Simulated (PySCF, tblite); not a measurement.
# C₆H₁₃BrSi: geometry, infrared bands and NMR shifts

Wanted: the infrared bands and NMR shifts of C₆H₁₃BrSi (`CCC[Si@H](Br)C1CC1`), by calculation.

Programs: tblite 0.8.0 and PySCF 2.14.0, with density-fitted response routines of our own. Each step states its level of theory. These are calculated values for one molecule in the gas phase, unless marked as measured. Atoms count from 0, in the outputs and in this text.

### 1 The molecule as given

21 atoms, charge 0, multiplicity 1; geometry from: force field or distance geometry start.

Bonds of the start (Å): C0–C1 1.48, C1–C2 1.49, C2–Si3 1.83, Si3–Br4 2.24, Si3–C5 1.89, C5–C6 1.53, C6–C7 1.52, C7–C5 1.52, C0–H8 1.10, C0–H9 1.12, C0–H10 1.11, C1–H11 1.14, C1–H12 1.09, C2–H13 1.10, C2–H14 1.12, Si3–H15 1.43, C5–H16 1.11, C6–H17 1.10, C6–H18 1.12, C7–H19 1.11, C7–H20 1.08.

### 2 Optimising the geometry with GFN2-xTB

What the job is given:

```
{"job": {"kind": "relax", "xc": "GFN2-xTB", "basis": "xTB"}, "charge": 0, "multiplicity": 1}
C     -2.801400     0.861700     0.072200
C     -2.433300    -0.536000    -0.253500
C     -1.049500    -0.970100     0.073400
Si     0.330500    -0.077100    -0.738000
Br     0.788300    -1.006500    -2.728000
C      1.847500    -0.394200     0.337600
C      2.507400     0.811700     1.003400
C      3.195600     0.102200    -0.150400
H     -2.148900     1.637900    -0.348200
H     -3.827600     1.045400    -0.341900
H     -2.893400     0.990900     1.166400
H     -3.127800    -1.197500     0.360800
H     -2.670700    -0.752200    -1.297000
H     -0.892800    -0.983800     1.165500
H     -0.977900    -2.039400    -0.249500
H      0.225700     1.350700    -0.832800
H      1.792400    -1.331300     0.936700
H      2.890800     0.609500     2.011800
H      2.056300     1.817800     0.836700
H      3.162700     0.634300    -1.119000
H      4.017200    -0.557000     0.093400
```

Started as:

```console
> OMP_NUM_THREADS=1 python probes_run.py task.json out
```

One launch serves the whole session: the jobs run in the order shown.

Standard output:

```text
step      E/eV     max force
  0    -688.17817    2.215
  1    -688.39581    0.816
  2    -688.45580    0.479
  3    -688.48903    0.386
  4    -688.51007    0.403
  5    -688.53174    0.310
  6    -688.55074    0.287
  7    -688.56446    0.217
  8    -688.57524    0.290
  9    -688.58485    0.253
 10    -688.59389    0.188
 11    -688.60046    0.176
 12    -688.60457    0.130
 13    -688.60769    0.137
 14    -688.61077    0.130
 15    -688.61390    0.154
 16    -688.61683    0.144
 17    -688.61944    0.125
 18    -688.62199    0.123
 19    -688.62460    0.133
 20    -688.62710    0.137
 21    -688.62937    0.134
 22    -688.63151    0.148
 23    -688.63352    0.140
 24    -688.63526    0.101
 25    -688.63655    0.086
 26    -688.63752    0.078
 27    -688.63843    0.085
 28    -688.63942    0.082
 29    -688.64043    0.082
 30    -688.64137    0.082
 31    -688.64226    0.078
 32    -688.64310    0.068
 33    -688.64385    0.071
 34    -688.64447    0.052
 35    -688.64502    0.064
 36    -688.64557    0.059
 37    -688.64611    0.051
 38    -688.64653    0.042
 39    -688.64685    0.037
 40    -688.64711    0.043
 41    -688.64737    0.044
 42    -688.64763    0.035
 43    -688.64785    0.032
 44    -688.64804    0.029
 45    -688.64822    0.037
 46    -688.64842    0.038
 47    -688.64864    0.035
 48    -688.64888    0.043
 49    -688.64912    0.041
 50    -688.64935    0.045
 51    -688.64958    0.041
 52    -688.64984    0.050
 53    -688.65014    0.061
 54    -688.65042    0.050
 55    -688.65064    0.041
 56    -688.65083    0.037
 57    -688.65102    0.035
 58    -688.65123    0.038
 59    -688.65143    0.035
 60    -688.65162    0.034
 61    -688.65184    0.049
 62    -688.65213    0.060
 63    -688.65248    0.050
 64    -688.65285    0.051
 65    -688.65319    0.056
 66    -688.65355    0.055
 67    -688.65392    0.064
 68    -688.65423    0.047
 69    -688.65446    0.032
 70    -688.65465    0.038
 71    -688.65489    0.049
 72    -688.65521    0.054
 73    -688.65552    0.045
 74    -688.65575    0.030
 75    -688.65593    0.031
 76    -688.65612    0.043
 77    -688.65638    0.049
 78    -688.65664    0.035
 79    -688.65684    0.026
 80    -688.65697    0.024
 81    -688.65707    0.040
 82    -688.65720    0.037
 83    -688.65738    0.027
 84    -688.65748    0.023
 85    -688.65758    0.022
 86    -688.65771    0.032
 87    -688.65790    0.033
 88    -688.65809    0.027
 89    -688.65824    0.029
 90    -688.65838    0.028
 91    -688.65854    0.026
 92    -688.65873    0.025
 93    -688.65892    0.025
 94    -688.65906    0.022
 95    -688.65917    0.026
 96    -688.65928    0.024
 97    -688.65939    0.024
 98    -688.65952    0.022
 99    -688.65967    0.034
100    -688.65983    0.039
101    -688.66001    0.029
102    -688.66018    0.032
103    -688.66033    0.035
104    -688.66048    0.038
105    -688.66064    0.044
106    -688.66087    0.036
107    -688.66113    0.041
108    -688.66133    0.039
109    -688.66151    0.031
110    -688.66172    0.032
111    -688.66201    0.045
112    -688.66233    0.045
113    -688.66259    0.031
114    -688.66277    0.031
115    -688.66295    0.038
116    -688.66328    0.050
117    -688.66384    0.063
118    -688.66468    0.082
119    -688.66560    0.097
120    -688.66643    0.072
121    -688.66709    0.067
122    -688.66799    0.070
123    -688.66941    0.069
124    -688.67036    0.072
125    -688.67104    0.065
126    -688.67154    0.046
127    -688.67176    0.072
128    -688.67222    0.044
129    -688.67246    0.036
130    -688.67287    0.036
131    -688.67314    0.039
132    -688.67342    0.047
133    -688.67373    0.042
134    -688.67412    0.056
135    -688.67452    0.047
136    -688.67481    0.075
137    -688.67512    0.040
138    -688.67537    0.029
139    -688.67564    0.039
140    -688.67603    0.041
141    -688.67653    0.046
142    -688.67689    0.040
143    -688.67711    0.054
144    -688.67738    0.031
145    -688.67759    0.024
146    -688.67780    0.021
147    -688.67787    0.024
148    -688.67799    0.020
149    -688.67808    0.017
150    -688.67817    0.018
151    -688.67825    0.020
152    -688.67834    0.023
153    -688.67845    0.029
154    -688.67862    0.030
155    -688.67883    0.036
156    -688.67904    0.027
157    -688.67923    0.028
158    -688.67937    0.030
159    -688.67946    0.029
160    -688.67956    0.025
161    -688.67966    0.021
162    -688.67978    0.020
163    -688.67984    0.015
164    -688.67992    0.016
165    -688.67999    0.020
166    -688.68005    0.020
167    -688.68013    0.021
168    -688.68021    0.017
169    -688.68029    0.021
170    -688.68037    0.021
171    -688.68045    0.021
172    -688.68055    0.019
173    -688.68066    0.027
174    -688.68079    0.029
175    -688.68090    0.024
176    -688.68099    0.019
177    -688.68105    0.015
178    -688.68111    0.012
179    -688.68115    0.011
180    -688.68118    0.012
181    -688.68121    0.013
182    -688.68123    0.009
```

Along the way: (not every step is listed)

```csv
step,energy from step 0 (eV),largest force (eV/Å)
0,0.0000,2.2151
1,-0.2176,0.8163
2,-0.2776,0.4792
3,-0.3109,0.3860
4,-0.3319,0.4026
5,-0.3536,0.3102
6,-0.3726,0.2865
7,-0.3863,0.2168
8,-0.3971,0.2898
24,-0.4571,0.1011
40,-0.4689,0.0429
56,-0.4727,0.0372
72,-0.4770,0.0545
88,-0.4799,0.0273
104,-0.4823,0.0384
120,-0.4883,0.0720
136,-0.4966,0.0753
152,-0.5002,0.0226
168,-0.5020,0.0171
177,-0.5029,0.0149
178,-0.5029,0.0124
179,-0.5030,0.0114
180,-0.5030,0.0124
181,-0.5030,0.0127
182,-0.5031,0.0090
```

Close pairs (by a distance rule), those that changed most:

| bond | before (Å) | after (Å) | change (Å) |
| --- | --- | --- | --- |
| C2–Si3 | 1.833 | 1.898 | +0.065 |
| C1–H11 | 1.139 | 1.094 | -0.045 |
| C1–C2 | 1.487 | 1.528 | +0.041 |
| C0–C1 | 1.482 | 1.522 | +0.041 |
| C6–H18 | 1.115 | 1.080 | -0.035 |
| C0–H9 | 1.122 | 1.087 | -0.034 |
| C5–H16 | 1.114 | 1.085 | -0.029 |
| C6–C7 | 1.519 | 1.490 | -0.029 |

The end geometry stands in the next job.

### 3 Infrared spectrum with GFN2-xTB

What the job is given:

```
{"job": {"kind": "ir", "xc": "GFN2-xTB", "basis": "xTB"}, "charge": 0, "multiplicity": 1}
C     -2.978227     0.741074    -0.378191
C     -2.468758    -0.680551    -0.186290
C     -1.107966    -0.730617     0.505906
Si     0.304213     0.106495    -0.447357
Br     0.149501    -0.504498    -2.594396
C      1.975610    -0.467747     0.180895
C      2.733007     0.391126     1.154587
C      3.214851     0.264854    -0.250182
H     -2.345549     1.288239    -1.073434
H     -3.987972     0.729175    -0.781309
H     -2.993551     1.274838     0.570141
H     -3.191495    -1.241121     0.413225
H     -2.402849    -1.172283    -1.159711
H     -1.193853    -0.268487     1.491620
H     -0.844791    -1.777949     0.678426
H      0.232312     1.565943    -0.489659
H      2.095945    -1.537421     0.314830
H      3.294142    -0.095158     1.938761
H      2.293205     1.328887     1.461355
H      3.105857     1.114028    -0.908693
H      4.107447    -0.311885    -0.440996
```

Standard output:

```text
mode    cm-1     km/mol
  1      17.4      0.52
  2      34.9      0.54
  3      83.0      1.06
  4      90.6      2.59
  5     110.0      4.05
  6     159.9      9.94
  7     210.8      4.79
  8     247.8      1.64
  9     267.6      3.26
 10     302.6      5.58
 11     400.4      5.25
 12     420.4     24.72
 13     631.2     71.39
 14     677.4     44.44
 15     690.4    293.35
 16     726.6    118.07
 17     765.5     86.58
 18     807.4      2.83
 19     843.9      4.98
 20     848.6     18.84
 21     943.2      4.29
 22     962.6      0.03
 23    1002.2     52.76
 24    1024.1      6.04
 25    1029.1     22.89
 26    1068.0      6.56
 27    1073.1      1.02
 28    1076.9      0.25
 29    1104.3      0.48
 30    1125.3     10.75
 31    1155.9      0.14
 32    1204.9      5.43
 33    1244.6      0.14
 34    1248.9      8.29
 35    1305.3      6.00
 36    1350.5     21.77
 37    1351.3      4.60
 38    1419.8      7.09
 39    1452.4      0.20
 40    1469.6      1.39
 41    1493.1      3.10
 42    1499.9      0.03
 43    1506.4      3.47
 44    1508.7      4.11
 45    2269.1    236.01
 46    2947.6     36.70
 47    2954.7     41.64
 48    2971.0     23.86
 49    2981.6     40.30
 50    3020.9     24.98
 51    3025.6     50.32
 52    3032.4     60.69
 53    3042.8     21.19
 54    3078.4     10.38
 55    3082.3     13.40
 56    3086.2     33.81
 57    3100.0     61.45
```

The strongest bands and the atoms that carry them (share of the mass-weighted mode):

```
cm⁻¹  km/mol                                   atoms
 631    71.4                                H15 73 %
 690   293.4                      H15 52 %, Si3 25 %
 727   118.1                       Si3 40 %, C2 26 %
 766    86.6             C2 29 %, H14 27 %, H13 16 %
1002    52.8               C5 30 %, C7 23 %, C6 22 %
2269   236.0                                H15 97 %
3032    60.7                        H8 78 %, H9 11 %
3100    61.5  H20 39 %, H17 22 %, H19 17 %, H18 12 %
```

### 4 NMR shieldings: PBE0/pcSseg-1

Same as in step 3 but for these lines:

```diff
@@ -1,2 +1,2 @@
-{"job": {"kind": "ir", "xc": "GFN2-xTB", "basis": "xTB"}, "charge": 0, "multiplicity": 1}
+{"job": {"kind": "nmr", "xc": "PBE0", "basis": "pcSseg-1"}, "charge": 0, "multiplicity": 1}
 C     -2.978227     0.741074    -0.378191
```

Method: GIAO PBE0/pcSseg-1 NMR shielding, non-relativistic, gas phase.

Standard output:

```text
coarse grid: 76960 points
cycle   1  E = -3099.0577646912  dE = -4.210e-01  |g| = 8.096e-01  |ddm| = 4.101e+00
cycle   2  E = -3099.0511529769  dE =  6.612e-03  |g| = 5.946e-01  |ddm| = 8.674e-01
cycle   3  E = -3099.1178438902  dE = -6.669e-02  |g| = 1.550e-01  |ddm| = 5.833e-01
cycle   4  E = -3099.1238432606  dE = -5.999e-03  |g| = 2.244e-02  |ddm| = 1.553e-01
cycle   5  E = -3099.1239344932  dE = -9.123e-05  |g| = 7.166e-03  |ddm| = 3.029e-02
cycle   6  E = -3099.1239482337  dE = -1.374e-05  |g| = 1.413e-03  |ddm| = 9.154e-03
cycle   7  E = -3099.1239485730  dE = -3.392e-07  |g| = 4.703e-04  |ddm| = 1.690e-03
final grid: 162088 points
cycle   8  E = -3099.1239120262  dE = -3.913e-08  |g| = 5.803e-04  |ddm| = 2.223e-03
cycle   9  E = -3099.1239119782  dE =  4.800e-08  |g| = 7.380e-04  |ddm| = 1.150e-03
cycle  10  E = -3099.1239121004  dE = -1.222e-07  |g| = 4.423e-05  |ddm| = 6.592e-04
cycle  11  E = -3099.1239121009  dE = -4.934e-10  |g| = 5.663e-06  |ddm| = 5.272e-05
converged SCF energy = -3099.1239121009

GIAO shielding tensors (ppm)
atom      isotropic    diamagn.    paramagn.     s11        s22        s33       span
  0 C      169.800     247.692     -77.893    157.513    166.256    185.631     28.118
  1 C      165.745     245.916     -80.171    159.414    164.080    173.742     14.327
  2 C      164.548     255.728     -91.180    154.966    159.372    179.308     24.342
  3 Si     322.039     880.267    -558.228    258.699    339.418    368.001    109.302
  4 Br    2744.994    3126.854    -381.859   2625.681   2721.592   2887.710    262.029
  5 C      184.379     251.159     -66.780    153.387    177.242    222.507     69.120
  6 C      181.950     252.190     -70.239    156.547    177.831    211.474     54.927
  7 C      182.831     255.658     -72.827    153.472    178.703    216.318     62.846
  8 H       30.589      30.499       0.091     25.255     32.311     34.202      8.946
  9 H       30.527      27.031       3.496     25.945     26.990     38.646     12.701
 10 H       31.055      30.010       1.046     26.921     28.967     37.277     10.356
 11 H       29.965      29.224       0.741     24.008     28.222     37.664     13.657
 12 H       29.704      30.862      -1.158     24.865     30.650     33.595      8.730
 13 H       30.781      34.032      -3.251     25.698     30.250     36.394     10.696
 14 H       30.390      33.529      -3.139     25.323     29.697     36.149     10.826
 15 H       26.911      31.176      -4.265     23.580     25.866     31.287      7.707
 16 H       31.722      32.321      -0.599     24.777     29.275     41.114     16.337
 17 H       30.988      29.910       1.078     25.086     26.103     41.775     16.689
 18 H       31.391      31.675      -0.285     25.141     29.140     39.890     14.749
 19 H       31.292      31.408      -0.116     25.339     29.127     39.409     14.070
 20 H       30.908      29.991       0.917     25.246     25.902     41.576     16.329
```

It took 97 s on 1 thread of Arm Neoverse N1, shared host; peak memory 0.98 GiB.

The references, computed at this level on geometries of the same kind, shield at (ppm): 1H TMS 31.72, 13C TMS 186.9, 29Si TMS 349.2, 79Br HBr 2622. Their shielding less the atom's gives the shift. The references are single molecules in the gas phase. Atoms listed in one row are averaged.

| atoms | environment | σ (ppm) | δ (ppm) | δ scaled to CDCl3 |
| --- | --- | --- | --- | --- |
| C2 | sp3 CH2 bonded to Si | 164.5 | 22.4 | 19.9 |
| C1 | sp3 CH2 | 165.7 | 21.2 | 18.8 |
| C0 | methyl carbon | 169.8 | 17.1 | 14.8 |
| C6 | three-membered-ring carbon | 182.0 | 5.0 | 2.9 |
| C7 | three-membered-ring carbon | 182.8 | 4.1 | 2.1 |
| C5 | three-membered-ring carbon | 184.4 | 2.5 | 0.6 |
| H15 | hydrogen on a silicon bonded to 2 C, Br | 26.91 | 4.81 | – |
| H12 | hydrogen on an sp3 CH2 | 29.70 | 2.01 | 2.00 |
| H11 | hydrogen on an sp3 CH2 | 29.96 | 1.75 | 1.76 |
| H14 | hydrogen on an sp3 CH2 bonded to Si | 30.39 | 1.33 | 1.36 |
| H8, H9, H10 | hydrogen on a methyl carbon | 30.72 | 0.99 | 1.04 |
| H13 | hydrogen on an sp3 CH2 bonded to Si | 30.78 | 0.94 | 0.99 |
| H20 | hydrogen on a three-membered-ring carbon | 30.91 | 0.81 | 0.87 |
| H17 | hydrogen on a three-membered-ring carbon | 30.99 | 0.73 | 0.79 |
| H19 | hydrogen on a three-membered-ring carbon | 31.29 | 0.43 | 0.51 |
| H18 | hydrogen on a three-membered-ring carbon | 31.39 | 0.33 | 0.41 |
| H16 | hydrogen on a three-membered-ring carbon | 31.72 | -0.01 | 0.10 |
| Si3 | silicon bonded to 2 C, Br, H | 322.0 | 27.1 | – |
| Br4 | bromine bonded to Si | 2745 | -123 | – |

The scaled column applies a straight-line fit of computed shieldings to shifts measured in CDCl3, with any fitted terms for Cl, Br or S neighbours (root-mean-square error 0.16 ppm for H, 1.9 ppm for C).

Charges from the same density, by scheme (e):

| atoms | Mulliken | IAO | Hirshfeld | ESP fit |
| --- | --- | --- | --- | --- |
| C0 | -0.29 | -0.42 | -0.12 | -0.31 |
| C1 | -0.26 | -0.24 | -0.07 | 0.18 |
| C2 | -0.54 | -0.54 | -0.16 | -0.35 |
| Si3 | 0.93 | 0.86 | 0.36 | 0.20 |
| Br4 | -0.40 | -0.29 | -0.12 | -0.16 |
| C5 | -0.55 | -0.42 | -0.14 | -0.28 |
| C6 | -0.21 | -0.28 | -0.09 | -0.22 |
| C7 | -0.20 | -0.28 | -0.09 | -0.40 |

Mayer bond orders: C0–C1 1.05, C1–C2 1.04, C2–Si3 0.92, Si3–Br4 0.88, Si3–C5 0.88, C5–C6 0.95, C6–C7 0.97, C7–C5 0.95.

Ring of atoms C5, C6, C7: NICS(0) -44.7, NICS(1) -8.6, NICS(1)zz -23.1 ppm (means of both faces).

In rings of three or four atoms NICS is ruled by the nearby σ bonds, so it says little on aromaticity.

### 5 Results

```
                                                              quantity                                                                  value
                             strongest single infrared mode (GFN2-xTB)                                                   690 cm⁻¹, 293 km/mol
                                          zero-point energy (GFN2-xTB)                                                         109.4 kcal/mol
                                13C shifts against TMS (PBE0/pcSseg-1)                                    22.4, 21.2, 17.1, 5.0, 4.1, 2.5 ppm
1H shifts against TMS (PBE0/pcSseg-1, means over atoms taken as alike)  4.81, 2.01, 1.75, 1.33, 0.99, 0.94, 0.81, 0.73, 0.43, 0.33, -0.01 ppm
                               29Si shifts against TMS (PBE0/pcSseg-1)                                                               27.1 ppm
                               79Br shifts against HBr (PBE0/pcSseg-1)                                                               -123 ppm
```

What this shows: The optimisation took 182 steps and gained 0.503 eV; among the close pairs (by a distance rule), C2–Si3 changed most, from 1.833 to 1.898 Å. All 57 modes are real, so the xTB geometry is a minimum. The strongest single mode, at 690 cm⁻¹, moves mainly H15. GFN2-xTB is a fitted tight-binding method: band positions and strengths are rough. Its intensities can rank the bands wrongly. At PBE0/pcSseg-1: The widest tensor belongs to Br4: span 262 ppm, with a paramagnetic part of -382 ppm. Spin-orbit coupling is left out, which matters for shieldings and couplings at and beside the heavy atoms.
